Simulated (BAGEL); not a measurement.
**SnH2O2 (SMILES [OH][Sn][OH]): a chain of runs**

Aim: a single-point energy (HF/ANO-RCC-VDZP), then a single-point energy (NEVPT2(2,2)/ANO-RCC-VDZP) of SnH2O2. 

The results are computed with BAGEL 1.2.2.

2 further runs of the same task are left out: 2 set aside as unsound or not needed.

## Step 1: The system as given

The species is SnH2O2 (5 atoms), meant as a singlet with charge 0. SMILES: `[OH][Sn][OH]`. One bond was lengthened or shortened from a relaxed shape.

Bond lengths: O1–Sn2 1.987 Å, Sn2–O3 1.966 Å, O1–H4 1.104 Å, O3–H5 0.964 Å. Angles: O1–Sn2–O3 91.9°, Sn2–O1–H4 116.9°, Sn2–O3–H5 111.9°.

## Step 2: A single-point energy at HF/ANO-RCC-VDZP (DKH2, density fitting with AutoAux) (run 1)

Contents of input.json:

```json
{ "bagel": [

{
  "title": "molecule",
  "basis": "ano-rcc-vdzp.json",
  "df_basis": "ano-rcc-vdzp-autoaux.json",
  "angstrom": true,
  "dkh": true,
  "geometry": [
    { "atom": "O", "xyz": [   -0.846722,    0.205319,   -0.581150 ] },
    { "atom": "Sn", "xyz": [   -0.016122,   -0.916381,    0.833550 ] },
    { "atom": "O", "xyz": [    1.699378,    0.030419,    0.668750 ] },
    { "atom": "H", "xyz": [   -1.901200,   -0.005600,   -0.831400 ] },
    { "atom": "H", "xyz": [    1.664778,    0.722619,   -0.000650 ] }
  ]
},
{ "title": "hf" },
{ "title": "print", "file": "orbitals.molden", "orbitals": true }

]}
```

The basis set ANO-RCC-VDZP is read from a file made from the Basis Set Exchange's data (not shown).

The run is started by

```sh
$ BAGEL_NUM_THREADS=1 BAGEL input.json > input.out
```

The program printed:

```text
* using 1 threads per process

  ===============================================================
  ===============================================================

  *** Geometry ***

  { "atom" : "O", "xyz" : [     -1.600073,      0.387997,     -1.098214 ] },
  { "atom" : "Sn", "xyz" : [     -0.030466,     -1.731709,      1.575181 ] },
  { "atom" : "O", "xyz" : [      3.211359,      0.057484,      1.263754 ] },
  { "atom" : "H", "xyz" : [     -3.592747,     -0.010582,     -1.571118 ] },
  { "atom" : "H", "xyz" : [      3.145974,      1.365552,     -0.001228 ] },

  Number of auxiliary basis functions:      934

  Since a DF basis is specified, we compute 2- and 3-index integrals:
    o Being stored without compression. Storage requirement is 0.049 GB

  Number of basis functions:       81
  Number of electrons      :       68

    * METHOD: MOLECULE                             1.34

  *** RHF ***

  === Nuclear Repulsion ===
   257.6508002756

      * DIIS with orbital gradients will be used.

  === RHF iteration (ano-rcc-vdzp.json) ===
      0      -6322.97282155          0.03422181           0.23
      1      -6323.05018225          0.03480858           0.21
      2      -6323.52998693          0.00198877           0.22
      3      -6323.53356304          0.00100930           0.21
      4      -6323.53427996          0.00032683           0.21
      5      -6323.53437483          0.00013047           0.21
      6      -6323.53439301          0.00004155           0.21
      7      -6323.53439629          0.00001266           0.21
      8      -6323.53439654          0.00000628           0.21
      9      -6323.53439656          0.00000194           0.22
     10      -6323.53439657          0.00000077           0.21
     11      -6323.53439657          0.00000036           0.21
     12      -6323.53439657          0.00000013           0.21
     13      -6323.53439657          0.00000005           0.22
     14      -6323.53439657          0.00000002           0.21
     15      -6323.53439656          0.00000001           0.22
     16      -6323.53439657          0.00000000           0.21
    * SCF iteration converged.

    * Permanent dipole moment:
           (    1.079448,     0.707776,    -0.209315) a.u.

    * METHOD: HF                                   4.75

    * METHOD: PRINT                                0.01

  ===============================================================
```

Wall time 6.3 s (1 thread of Arm Neoverse V2, shared host); peak memory 0.21 GiB.

## Step 3: The energy at NEVPT2(2,2)/ANO-RCC-VDZP (DKH2, density fitting with AutoAux) (run 2)

Contents of input.json:

```json
{ "bagel": [

{
  "title": "molecule",
  "basis": "ano-rcc-vdzp.json",
  "df_basis": "ano-rcc-vdzp-autoaux.json",
  "angstrom": true,
  "dkh": true,
  "geometry": [
    { "atom": "O", "xyz": [      -0.846722,       0.205319,      -0.581150 ] },
    { "atom": "Sn", "xyz": [      -0.016122,      -0.916381,       0.833550 ] },
    { "atom": "O", "xyz": [       1.699378,       0.030419,       0.668750 ] },
    { "atom": "H", "xyz": [      -1.901200,      -0.005600,      -0.831400 ] },
    { "atom": "H", "xyz": [       1.664778,       0.722619,      -0.000650 ] }
  ]
},

{
  "title": "hf"
},

{
  "title": "nevpt2",
  "nstate": 1,
  "nact": 2,
  "nclosed": 33,
  "active": [29, 42],
  "maxiter": 200,
  "natocc": true,
  "ncore": 20
},

{
  "title": "print",
  "file": "orbitals.molden",
  "orbitals": true
}

]}
```

The basis set ANO-RCC-VDZP is read from a file made from the Basis Set Exchange's data (not shown).

The run is started by

```sh
$ BAGEL_NUM_THREADS=1 BAGEL input.json > input.out
```

The program printed:

```text
* using 1 threads per process

  ===============================================================
  ===============================================================

  *** Geometry ***

  { "atom" : "O", "xyz" : [     -1.600073,      0.387997,     -1.098214 ] },
  { "atom" : "Sn", "xyz" : [     -0.030466,     -1.731709,      1.575181 ] },
  { "atom" : "O", "xyz" : [      3.211359,      0.057484,      1.263754 ] },
  { "atom" : "H", "xyz" : [     -3.592747,     -0.010582,     -1.571118 ] },
  { "atom" : "H", "xyz" : [      3.145974,      1.365552,     -0.001228 ] },

  Number of auxiliary basis functions:      934

  Since a DF basis is specified, we compute 2- and 3-index integrals:
    o Being stored without compression. Storage requirement is 0.049 GB

  Number of basis functions:       81
  Number of electrons      :       68

    * METHOD: MOLECULE                             1.28

[... 13 lines left out ...]
    * SCF iteration converged.
[... 1 line left out ...]
    * Permanent dipole moment:
[... 22 lines left out ...]
      0  0     -6323.53565374     2.48e-04      0.08

      1  0     -6323.55635774     1.48e-03      0.91
[... 23 lines of this table left out ...]
     13  0     -6323.56084208     8.09e-09      0.93

    * Second-order optimization converged. *

     guess   0:   closed 1.                   open ..

  === FCI iteration ===

      0  0     -6323.53381348     1.02e-01      0.00
      1  0     -6323.56076631     4.25e-03      0.00
      2  0 *   -6323.56084208     6.48e-16      0.00

     * ci vector, state   0, <S^2> = 0.0000
       2.     0.9912848024
       .2    -0.1317362533

  === DF-NEVPT2 calculation ===

    * 3-index integral transformation done
    * assembly done

      NEVPT2 correlation energy:   -0.9233126398      0.13

          (+0)     -0.7047858016
          (+0)'    -0.1689723138
          (+1)     -0.0068646457
          (+1)'    -0.0000568425
          (+2)     -0.0006233757
          (-1)     -0.0360662937
          (-1)'    -0.0001105325
          (-2)     -0.0058328344

      NEVPT2 total energy:       -6324.4841547200

    * METHOD: NEVPT2                              15.55

    * METHOD: PRINT                                0.01

  ===============================================================
```

Run time: 22 s. Hardware: 1 thread of Arm Neoverse V2, shared host; peak memory 0.23 GiB.

## Step 4: Summary of results

| quantity | value |
| --- | --- |
| run 1, HF/ANO-RCC-VDZP: total energy | -6323.53440 Eh |
| run 1, HF/ANO-RCC-VDZP: dipole moment | 3.32 D |
| run 1, HF/ANO-RCC-VDZP: HOMO energy | -10.16 eV |
| run 1, HF/ANO-RCC-VDZP: LUMO energy | 0.57 eV |
| run 1, HF/ANO-RCC-VDZP: HOMO–LUMO gap | 10.73 eV |
| run 2, NEVPT2(2,2)/ANO-RCC-VDZP: total energy | -6324.48415 Eh |
